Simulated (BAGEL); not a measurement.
# HF/3-21G (density fitting with qzvpp-jkfit) run of CH6AlNO (SMILES [CH3][Al]([NH2])[OH])

Aim: the energy change on altering one bond length of CH6AlNO at HF/3-21G (density fitting with qzvpp-jkfit), from 2 runs. 

The calculation is run with BAGEL 1.2.2.

### Step 1. The structure to begin with

The species is CH6AlNO (10 atoms), typed as a singlet with charge 0. SMILES: `[CH3][Al]([NH2])[OH]`. The shape is that of a PBE0-D4/def2-TZVP optimisation.

Bond lengths: C1–Al2 1.941 Å, Al2–N3 1.771 Å, Al2–O4 1.701 Å, C1–H5 1.094 Å, C1–H6 1.094 Å, C1–H7 1.093 Å, N3–H8 1.007 Å, N3–H9 1.006 Å, O4–H10 0.955 Å. Some angles: C1–Al2–N3 121.8°, C1–Al2–O4 118.1°, N3–Al2–O4 120.1°, Al2–C1–H5 111.0°, Al2–C1–H6 110.9°, Al2–C1–H7 112.4°, Al2–N3–H8 123.8°, Al2–N3–H9 126.3°, Al2–O4–H10 124.7°, H5–C1–H6 106.7°.

### Step 2. A single-point energy at HF/3-21G (density fitting with qzvpp-jkfit)

input.json reads:

```json
{ "bagel" : [

{
  "title" : "molecule",
  "basis" : "3-21g",
  "df_basis" : "qzvpp-jkfit",
  "angstrom" : true,
  "geometry" : [
    { "atom" : "C", "xyz" : [      -1.256300,       1.059400,      -0.079900 ] },
    { "atom" : "Al", "xyz" : [       0.360100,      -0.011800,      -0.153900 ] },
    { "atom" : "N", "xyz" : [       0.497500,      -1.553400,       0.706800 ] },
    { "atom" : "O", "xyz" : [       1.665800,       0.571500,      -1.074400 ] },
    { "atom" : "H", "xyz" : [      -1.627800,       1.276900,      -1.085300 ] },
    { "atom" : "H", "xyz" : [      -1.064700,       2.023600,       0.399900 ] },
    { "atom" : "H", "xyz" : [      -2.058000,       0.565600,       0.474700 ] },
    { "atom" : "H", "xyz" : [      -0.239800,      -1.950800,       1.265800 ] },
    { "atom" : "H", "xyz" : [       1.301300,      -2.159000,       0.719500 ] },
    { "atom" : "H", "xyz" : [       2.504900,       0.126700,      -1.170100 ] }
  ]
},

{ "title" : "hf", "charge" : 0 },

{ "title" : "print", "file" : "orbitals.molden", "orbitals" : true }

]}
```

Launch:

```console
$ BAGEL_NUM_THREADS=1 BAGEL input.json > input.out
```

Output:

```text
* using 1 threads per process

  ===============================================================
  ===============================================================

  *** Geometry ***

  { "atom" : "C", "xyz" : [     -2.374063,      2.001976,     -0.150989 ] },
  { "atom" : "Al", "xyz" : [      0.680490,     -0.022299,     -0.290829 ] },
  { "atom" : "N", "xyz" : [      0.940139,     -2.935501,      1.335658 ] },
  { "atom" : "O", "xyz" : [      3.147906,      1.079978,     -2.030322 ] },
  { "atom" : "H", "xyz" : [     -3.076096,      2.412991,     -2.050920 ] },
  { "atom" : "H", "xyz" : [     -2.011991,      3.824050,      0.755701 ] },
  { "atom" : "H", "xyz" : [     -3.889056,      1.068829,      0.897053 ] },
  { "atom" : "H", "xyz" : [     -0.453156,     -3.686478,      2.392015 ] },
  { "atom" : "H", "xyz" : [      2.459101,     -4.079919,      1.359658 ] },
  { "atom" : "H", "xyz" : [      4.733575,      0.239428,     -2.211169 ] },

  Number of auxiliary basis functions:      465

  Since a DF basis is specified, we compute 2- and 3-index integrals:
    o Being stored without compression. Storage requirement is 0.010 GB

  Number of basis functions:       52
  Number of electrons      :       40

    * METHOD: MOLECULE                             0.42

  *** RHF ***

  === Nuclear Repulsion ===
   157.8060788754

      * DIIS with orbital gradients will be used.

  === RHF iteration (3-21g) ===
      0       -410.20896335          0.03528065           0.06
      1       -410.37821613          0.01838054           0.06
      2       -410.43703437          0.00159350           0.06
      3       -410.43779992          0.00054099           0.05
      4       -410.43787033          0.00009409           0.05
      5       -410.43787438          0.00002971           0.06
      6       -410.43787477          0.00001476           0.07
      7       -410.43787486          0.00000253           0.06
      8       -410.43787487          0.00000102           0.06
      9       -410.43787487          0.00000033           0.06
     10       -410.43787487          0.00000013           0.06
     11       -410.43787487          0.00000004           0.06
     12       -410.43787487          0.00000001           0.07
     13       -410.43787487          0.00000001           0.08
    * SCF iteration converged.

    * Permanent dipole moment:
           (   -0.233409,     0.850158,    -0.411813) a.u.

    * METHOD: HF                                   1.12

    * METHOD: PRINT                                0.00

  ===============================================================
```

Run time: 2 s. Hardware: 1 thread of Intel Xeon at 2.50GHz (Skylake/Cascade Lake), shared host.

### Step 3. The distorted shape, same level

input.json reads:

```json
{ "bagel" : [

{
  "title" : "molecule",
  "basis" : "3-21g",
  "df_basis" : "qzvpp-jkfit",
  "angstrom" : "true",
  "geometry" : [
    { "atom" : "C", "xyz" : [      -0.959111,       0.885407,       0.724389 ] },
    { "atom" : "Al", "xyz" : [       0.657289,      -0.185793,       0.650389 ] },
    { "atom" : "N", "xyz" : [       0.794689,      -1.727393,       1.511089 ] },
    { "atom" : "O", "xyz" : [       1.962989,       0.397507,      -0.270111 ] },
    { "atom" : "H", "xyz" : [      -1.627800,       1.276900,      -1.085300 ] },
    { "atom" : "H", "xyz" : [      -0.767511,       1.849607,       1.204189 ] },
    { "atom" : "H", "xyz" : [      -1.760811,       0.391607,       1.278989 ] },
    { "atom" : "H", "xyz" : [       0.057389,      -2.124793,       2.070089 ] },
    { "atom" : "H", "xyz" : [       1.598489,      -2.332993,       1.523789 ] },
    { "atom" : "H", "xyz" : [       2.802089,      -0.047293,      -0.365811 ] }
  ]
},

{
  "title" : "hf"
},

{
  "title" : "print",
  "file" : "orbitals.molden",
  "orbitals" : "true"
}

]}
```

Launch:

```console
$ BAGEL_NUM_THREADS=1 BAGEL input.json > input.out
```

Output:

```text
* using 1 threads per process

  ===============================================================
  ===============================================================

  *** Geometry ***

  { "atom" : "C", "xyz" : [     -1.812457,      1.673177,      1.368897 ] },
  { "atom" : "Al", "xyz" : [      1.242096,     -0.351098,      1.229057 ] },
  { "atom" : "N", "xyz" : [      1.501745,     -3.264300,      2.855544 ] },
  { "atom" : "O", "xyz" : [      3.709512,      0.751179,     -0.510436 ] },
  { "atom" : "H", "xyz" : [     -3.076096,      2.412991,     -2.050920 ] },
  { "atom" : "H", "xyz" : [     -1.450386,      3.495251,      2.275587 ] },
  { "atom" : "H", "xyz" : [     -3.327451,      0.740030,      2.416939 ] },
  { "atom" : "H", "xyz" : [      0.108449,     -4.015277,      3.911901 ] },
  { "atom" : "H", "xyz" : [      3.020706,     -4.408718,      2.879544 ] },
  { "atom" : "H", "xyz" : [      5.295181,     -0.089371,     -0.691283 ] },

  Number of auxiliary basis functions:      465

  Since a DF basis is specified, we compute 2- and 3-index integrals:
    o Being stored without compression. Storage requirement is 0.010 GB

  Number of basis functions:       52
  Number of electrons      :       40

    * METHOD: MOLECULE                             0.45

  *** RHF ***

  === Nuclear Repulsion ===
   155.4516565280

      * DIIS with orbital gradients will be used.

  === RHF iteration (3-21g) ===
      0       -410.04561578          0.03561009           0.08
      1       -410.22791912          0.01911300           0.06
      2       -410.29301577          0.00177125           0.06
      3       -410.29443387          0.00055781           0.06
      4       -410.29453947          0.00017882           0.05
      5       -410.29455778          0.00003003           0.05
      6       -410.29455854          0.00000614           0.05
      7       -410.29455857          0.00000162           0.05
      8       -410.29455857          0.00000074           0.06
      9       -410.29455857          0.00000021           0.06
     10       -410.29455857          0.00000009           0.06
     11       -410.29455857          0.00000003           0.06
     12       -410.29455857          0.00000001           0.05
    * SCF iteration converged.

    * Permanent dipole moment:
           (   -0.385925,     0.950989,    -0.884485) a.u.

    * METHOD: HF                                   1.03

    * METHOD: PRINT                                0.01

  ===============================================================
```

Run time: 1.9 s. Hardware: 1 thread of Intel Xeon at 2.50GHz (Skylake/Cascade Lake), shared host.

### Step 4. Summary of results

Level: HF/3-21G (density fitting with qzvpp-jkfit).

| quantity | value |
| --- | --- |
| first shape: total energy | -410.43787 Eh |
| first shape: dipole moment | 2.47 D |
| first shape: HOMO energy | -10.38 eV |
| first shape: LUMO energy | 3.91 eV |
| first shape: HOMO–LUMO gap | 14.29 eV |
| distorted shape: total energy | -410.29456 Eh |
| distorted shape: dipole moment | 3.44 D |
| distorted shape: HOMO energy | -9.67 eV |
| distorted shape: LUMO energy | 2.30 eV |
| distorted shape: HOMO–LUMO gap | 11.97 eV |
| energy change with the C1–H5 bond stretched from 1.094 to 1.969 Å | 3.900 eV |

In words: One bond (distorted shape) is far stretched, which a spin-restricted single reference describes badly; a broken-symmetry solution may lie lower. With the C1–H5 bond stretched from 1.094 to 1.969 Å the energy rises by 3.90 eV (90 kcal/mol). The first shape isn't relaxed at this level, so the change isn't measured from a minimum. A restricted reference can't describe the breaking bond well at this length.
